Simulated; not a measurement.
This script for the program, Python API starts 8 runs on CH₆FNSn, SMILES N[CH](F)[SnH3]. What input does the engine get in each?

`ch6fnsn_scan.py`
```python
# -*- coding: utf-8 -*-
"""Stretching a bond of CH6FNSn, the rest held rigid."""

from dataclasses import dataclass

import dft as az
from ase import Atoms
import numpy as np


@dataclass
class RunConfig:
    basis: str = "def2-SVP"
    functional: str = "B3LYP"
    vdw: str = "d3bj"


settings = RunConfig()


def main():
    atoms = Atoms(["N", "C", "F", "Sn", "H", "H", "H", "H", "H", "H"], positions=[
        (0.1107, 1.4377, -0.5809),
        (-0.0602, 0.0435, -0.8052),
        (0.9028, -0.3772, -1.6825),
        (0.2381, -0.9705, 1.0638),
        (-0.0583, 1.9453, -1.5365),
        (-0.7418, 1.8013, 0.0022),
        (-1.0235, -0.1956, -1.2352),
        (0.0624, -2.6889, 0.7965),
        (-1.0847, -0.4328, 2.2107),
        (1.7376, -0.614, 1.7701),
    ])
    ch6fnsn = az.Crystal.molecule_from_ase(atoms)

    symbols = [site.symbol for site in ch6fnsn.cartesian_sites]
    start = np.array([site.position_ang for site in ch6fnsn.cartesian_sites])
    axis = (start[9] - start[3]) / np.linalg.norm(start[9] - start[3])
    moving = [9]
    lengths, energies = [1.492, 1.56, 1.628, 1.695, 1.763, 1.831, 1.899, 2.001], []
    for length in lengths:
        xyz = start.copy()
        xyz[moving] += (length - np.linalg.norm(start[9] - start[3])) * axis
        point = az.Crystal.molecule()
        for symbol, xyz in zip(symbols, xyz):
            point = point.atom(symbol, xyz.tolist())
        calculation = (
            point.calculation()
            .basis(gaussian=settings.basis)
            .functional(settings.functional, dispersion=settings.vdw)  # level of theory
        )
        summary = calculation.run(threads=1, backend="cpu").report
        energies.append(summary["free_energy_ev"])
        print(f"r = {length:6.3f} A  E = {energies[-1]:.5f} eV  <S^2> = {abs(summary['mean_field']['state']['spin_squared']):.3f}")

    # quartic fit about the minimum
    fit = np.polynomial.Polynomial.fit(lengths, np.array(energies) - min(energies), 4).convert()
    roots = [r.real for r in fit.deriv().roots() if abs(r.imag) < 1e-9 and fit.deriv(2)(r.real) > 0]
    r_e = min(roots, key=lambda r: abs(r - lengths[int(np.argmin(energies))]))
    print(f"minimum of the fit at {r_e:.4f} A, force constant {fit.deriv(2)(r_e):.2f} eV/A^2")


if __name__ == "__main__":
    main()
```

Run 1:
```yaml
crystal:
  periodic: [false, false, false]
  atoms:
    - { symbol: "N", position_ang: [0.1107, 1.4377, -0.5809] }
    - { symbol: C, position_ang: [-0.0602, 0.0435, -0.8052] }
    - { symbol: F, position_ang: [0.9028, -0.3772, -1.6825] }
    - { symbol: Sn, position_ang: [0.2381, -0.9705, 1.0638] }
    - { symbol: H, position_ang: [-0.0583, 1.9453, -1.5365] }
    - { symbol: H, position_ang: [-0.7418, 1.8013, 0.0022] }
    - { symbol: H, position_ang: [-1.0235, -0.1956, -1.2352] }
    - { symbol: H, position_ang: [0.0624, -2.6889, 0.7965] }
    - { symbol: H, position_ang: [-1.0847, -0.4328, 2.2107] }
    - { symbol: H, position_ang: [1.5576861493843865, -0.6567737830906744, 1.6853563169791212] }
basis:
  gaussian:
    orbitals: def2-SVP
hamiltonian:
  xc: b3lyp
  dispersion: d3bj
```

Run 2, against run 1:
```diff
-    - { symbol: H, position_ang: [1.5576861493843865, -0.6567737830906744, 1.6853563169791212] }
+    - { symbol: H, position_ang: [1.6178281454689298, -0.6424752691832788, 1.7136846209701269] }
```

Run 3, against run 1:
```diff
-    - { symbol: H, position_ang: [1.5576861493843865, -0.6567737830906744, 1.6853563169791212] }
+    - { symbol: H, position_ang: [1.6779701415534727, -0.6281767552758832, 1.7420129249611322] }
```

Run 4, against run 1:
```diff
-    - { symbol: H, position_ang: [1.5576861493843865, -0.6567737830906744, 1.6853563169791212] }
+    - { symbol: H, position_ang: [1.7372276965191256, -0.6140885136318317, 1.7699246362463879] }
```

Run 5, against run 1:
```diff
-    - { symbol: H, position_ang: [1.5576861493843865, -0.6567737830906744, 1.6853563169791212] }
+    - { symbol: H, position_ang: [1.7973696926036686, -0.5997899997244363, 1.7982529402373932] }
```

Run 6, against run 1:
```diff
-    - { symbol: H, position_ang: [1.5576861493843865, -0.6567737830906744, 1.6853563169791212] }
+    - { symbol: H, position_ang: [1.8575116886882117, -0.5854914858170407, 1.8265812442283988] }
```

Run 7, against run 1:
```diff
-    - { symbol: H, position_ang: [1.5576861493843865, -0.6567737830906744, 1.6853563169791212] }
+    - { symbol: H, position_ang: [1.917653684772755, -0.5711929719096451, 1.8549095482194042] }
```

Run 8, against run 1:
```diff
-    - { symbol: H, position_ang: [1.5576861493843865, -0.6567737830906744, 1.6853563169791212] }
+    - { symbol: H, position_ang: [2.0078666788995694, -0.5497452010485518, 1.8974020042059125] }
```

Output of `python ch6fnsn_scan.py`:
```text
r =  1.492 A  E = -11169.13223 eV  <S^2> = 0.000
r =  1.560 A  E = -11169.38755 eV  <S^2> = 0.000
r =  1.628 A  E = -11169.52817 eV  <S^2> = 0.000
r =  1.695 A  E = -11169.58034 eV  <S^2> = 0.000
r =  1.763 A  E = -11169.56607 eV  <S^2> = 0.000
r =  1.831 A  E = -11169.50034 eV  <S^2> = 0.000
r =  1.899 A  E = -11169.39614 eV  <S^2> = 0.000
r =  2.001 A  E = -11169.19027 eV  <S^2> = 0.000
minimum of the fit at 1.7118 A, force constant 13.70 eV/A^2
```

What to keep in mind:
- Total energies depend on the basis set; only differences at equal settings carry meaning.
- The rest of the molecule is held rigid at a force-field or estimated start geometry, and the basis set is modest; single-reference methods fail as a bond breaks.
- def2 sets replace the cores of elements past krypton by effective core potentials.
- b3lyp holds the VWN-RPA fit, as in Gaussian; the form of ORCA and Turbomole is b3lyp5.
- The orbitals are restricted, so S² is zero by construction.
- Wall time of the script: 20 s on 1 thread of Arm Neoverse V2, with other jobs on the host, peak memory 0.26 GiB.

(A comment or docstring line of the script was reworded after the run, the code is as it ran; lines on the test bed's own set-up are left out of the output.)
